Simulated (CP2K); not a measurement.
# BSiH4OF (SMILES BO[SiH2]F) at PM6

Aim: the energy difference between two shapes of BSiH4OF at PM6, from 2 runs. 

The results are computed with CP2K 2026.2.

3 further runs of the same task are left out: 1 that didn't finish, 2 set aside as unsound or not needed.

## Step 1: The system as given

BSiH4OF: 8 atoms, total charge 0, spin state singlet. SMILES: `BO[SiH2]F`. The shape is that of a GFN2-xTB optimisation. This is one conformer, not always the lowest.

Bond lengths: B1–O2 1.315 Å, O2–Si3 1.604 Å, Si3–F4 1.602 Å, B1–H5 1.177 Å, B1–H6 1.181 Å, Si3–H7 1.453 Å, Si3–H8 1.450 Å. Angles: B1–O2–Si3 158.7°, O2–Si3–F4 104.5°, O2–B1–H5 118.4°, O2–B1–H6 120.3°, O2–Si3–H7 114.0°, O2–Si3–H8 105.8°, F4–Si3–H7 105.1°, F4–Si3–H8 108.3°, H5–B1–H6 121.3°, H7–Si3–H8 118.2°.

## Step 2: A single-point energy at PM6

The input, molecule.xyz:

```xyz
8

B     -0.865260     1.364660    -0.226860
O     -0.379750     0.146550    -0.132460
Si     0.646070    -1.027950     0.242820
F      0.874390    -1.817000    -1.132610
H     -1.910290     1.512870    -0.748290
H     -0.262460     2.280970     0.210390
H      1.965520    -0.559120     0.632570
H     -0.068210    -1.900980     1.154450
```

The input, qs.inp:

```
&GLOBAL
  PROJECT qs
  RUN_TYPE ENERGY
  PRINT_LEVEL MEDIUM
&END GLOBAL

&FORCE_EVAL
  METHOD QUICKSTEP
  &DFT
    ! Quickstep
    &QS
      METHOD PM6
      EPS_DEFAULT 1.0E-10
      &SE
        &COULOMB
          CUTOFF [angstrom] 50
          RC_RANGE [angstrom] 0
        &END COULOMB
        &EXCHANGE
          CUTOFF [angstrom] 50
          RC_RANGE [angstrom] 0
        &END EXCHANGE
      &END SE
    &END QS
    ! no periodic images
    &POISSON
      PERIODIC NONE
      POISSON_SOLVER ANALYTIC
    &END POISSON
    ! self-consistent field
    &SCF
      SCF_GUESS ATOMIC
      EPS_SCF 1.0E-07
      MAX_SCF 80
      ADDED_MOS 2
      &DIAGONALIZATION
        ALGORITHM STANDARD
      &END DIAGONALIZATION
      &MIXING
        METHOD DIRECT_P_MIXING
        ALPHA 0.4
      &END MIXING
    &END SCF
    &PRINT
      &MOMENTS
        PERIODIC F
        REFERENCE COM
        MAX_MOMENT 1
      &END MOMENTS
      &MO ON
        ENERGIES T
        OCCUPATION_NUMBERS T
        NDIGITS 6
        &EACH
          QS_SCF 0
        &END EACH
        ADD_LAST NUMERIC
      &END MO
      &HIRSHFELD OFF
      &END HIRSHFELD
    &END PRINT
  &END DFT
  ! atoms, cell and kinds
  &SUBSYS
    &CELL
      ABC 15.9 16.2 14.3
      PERIODIC NONE
    &END CELL
    &TOPOLOGY
      COORD_FILE_NAME molecule.xyz
      COORD_FILE_FORMAT XYZ
      &CENTER_COORDINATES
      &END CENTER_COORDINATES
    &END TOPOLOGY
  &END SUBSYS
&END FORCE_EVAL
```

Command:

```
$ OMP_NUM_THREADS=1 cp2k.psmp -i qs.inp -o qs.out
```

What it wrote:

```text
CP2K| version string:                                       CP2K version 2026.2
[...]
 GLOBAL| Method name                                                        CP2K
[...]
 GLOBAL| Run type                                                         ENERGY
[...]
                             - Atoms:                                          8
[...]
                             - Spherical basis functions:                     25
[...]
 Number of electrons:                                                         24
[...]
     1 P_Mix/Diag. 0.40E+00    0.0     0.77616057       -29.9272944634 -2.99E+01
[...]
    17 DIIS/Diag.  0.62E-07    0.0     0.00000006       -34.8755888717 -4.97E-14
  *** SCF run converged in    17 steps ***
  Core-core repulsion energy [eV]:                           1224.41095891688042
  Core Hamiltonian energy [eV]:                             -1566.65611046372874
  Two-electron integral energy [eV]:                        -1213.53576893067930
  Electronic energy [eV]:                                   -2173.42399492906861
  Total energy [eV]:                                         -949.01303601218797
  Atomic reference energy [eV]:                               941.26162472940291
  Heat of formation [kcal/mol]:                              -178.75180481385701
[...]
 SE_DIPOLE| Moment [Debye]          0.01183348      -1.07944683      -1.49278852
 SE_DIPOLE| Derivative [a.u.]       0.00000000       0.00000000       0.00000000
 ENERGY| Total FORCE_EVAL ( QS ) energy [hartree]            -34.875588871733669
[...]
```

Wall time 0.42 s (1 thread of Arm Neoverse N1, shared host); peak memory 0.14 GiB.

## Step 3: The distorted shape at the same level

The input, molecule.xyz:

```xyz
8

B     -0.918142     1.342223    -0.167656
O     -0.415508     0.099822    -0.090100
Si     0.598730    -1.061687     0.249489
F      0.944608    -1.874992    -1.157482
H     -1.866696     1.565818    -0.808587
H     -0.304512     2.376298     0.153672
H      1.952528    -0.593595     0.640104
H     -0.068693    -1.869905     1.191937
```

The input, gas.inp:

```
&GLOBAL
   PROJECT_NAME gas
   RUN_TYPE ENERGY
   PRINT_LEVEL MEDIUM
&END GLOBAL

&FORCE_EVAL
   METHOD Quickstep
   &DFT
      CHARGE 0
      MULTIPLICITY 1
      ! Quickstep
      &QS
         METHOD PM6
         EPS_DEFAULT 1.0E-10
         &SE
            &COULOMB
               CUTOFF [angstrom] 50
               RC_RANGE [angstrom] 0
            &END COULOMB
            &EXCHANGE
               CUTOFF [angstrom] 50
               RC_RANGE [angstrom] 0
            &END EXCHANGE
         &END SE
      &END QS
      ! cluster boundary conditions
      &POISSON
         PERIODIC NONE
         POISSON_SOLVER ANALYTIC
      &END POISSON
      &SCF
         SCF_GUESS ATOMIC
         EPS_SCF 1.0E-07
         MAX_SCF 80
         ADDED_MOS 2
         &DIAGONALIZATION
            ALGORITHM STANDARD
         &END DIAGONALIZATION
         &MIXING
            METHOD DIRECT_P_MIXING
            ALPHA 0.4
         &END MIXING
      &END SCF
      &PRINT
         &MOMENTS
            PERIODIC F
            REFERENCE COM
            MAX_MOMENT 1
         &END MOMENTS
         &MO ON
            ENERGIES T
            OCCUPATION_NUMBERS T
            NDIGITS 6
            &EACH
               QS_SCF 0
            &END EACH
            ADD_LAST NUMERIC
         &END MO
         &HIRSHFELD OFF
         &END HIRSHFELD
      &END PRINT
   &END DFT
   &SUBSYS
      ! vacuum box
      &CELL
         ABC [angstrom] 15.8 16.3 14.3
         PERIODIC NONE
      &END CELL
      &TOPOLOGY
         COORD_FILE_NAME molecule.xyz
         COORD_FILE_FORMAT XYZ
         &CENTER_COORDINATES
         &END CENTER_COORDINATES
      &END TOPOLOGY
   &END SUBSYS
&END FORCE_EVAL
```

Command:

```
$ OMP_NUM_THREADS=1 cp2k.psmp -i gas.inp -o gas.out
```

What it wrote:

```text
CP2K| version string:                                       CP2K version 2026.2
[...]
 GLOBAL| Method name                                                        CP2K
[...]
 GLOBAL| Run type                                                         ENERGY
[...]
                             - Atoms:                                          8
[...]
                             - Spherical basis functions:                     25
[...]
 Number of electrons:                                                         24
[...]
     1 P_Mix/Diag. 0.40E+00    0.0     0.76975094       -29.9833530468 -3.00E+01
[...]
    16 DIIS/Diag.  0.54E-07    0.0     0.00000010       -34.8658391700 -1.98E-12
  *** SCF run converged in    16 steps ***
  Core-core repulsion energy [eV]:                           1207.65037324137938
  Core Hamiltonian energy [eV]:                             -1567.38754648522695
  Two-electron integral energy [eV]:                        -1178.02111978409334
  Electronic energy [eV]:                                   -2156.39810637727351
  Total energy [eV]:                                         -948.74773313589401
  Atomic reference energy [eV]:                               941.26162472940291
  Heat of formation [kcal/mol]:                              -172.63377466041069
[...]
 SE_DIPOLE| Moment [Debye]          0.57138264      -1.42555435      -1.76357792
 SE_DIPOLE| Derivative [a.u.]       0.00000000       0.00000000       0.00000000
 ENERGY| Total FORCE_EVAL ( QS ) energy [hartree]            -34.865839170002495
[...]
```

Run time: 0.42 s. Hardware: 1 thread of Arm Neoverse N1, shared host; peak memory 0.14 GiB.

## Step 4: Results

At PM6:

| quantity | value |
| --- | --- |
| first shape: total energy | -34.87559 Eh |
| first shape: dipole moment | 1.84 D |
| first shape: HOMO energy | -10.58 eV |
| first shape: LUMO energy | -0.11 eV |
| first shape: HOMO–LUMO gap | 10.47 eV |
| first shape: heat of formation | -178.8 kcal/mol |
| distorted shape: total energy | -34.86584 Eh |
| distorted shape: dipole moment | 2.34 D |
| distorted shape: HOMO energy | -10.53 eV |
| distorted shape: LUMO energy | -0.24 eV |
| distorted shape: HOMO–LUMO gap | 10.29 eV |
| distorted shape: heat of formation | -172.6 kcal/mol |
| energy change with the atoms displaced | 0.265 eV |

**Reading.** With the atoms displaced the energy rises by 0.27 eV (6.1 kcal/mol). The first shape isn't relaxed at this level, so the change isn't measured from a minimum.
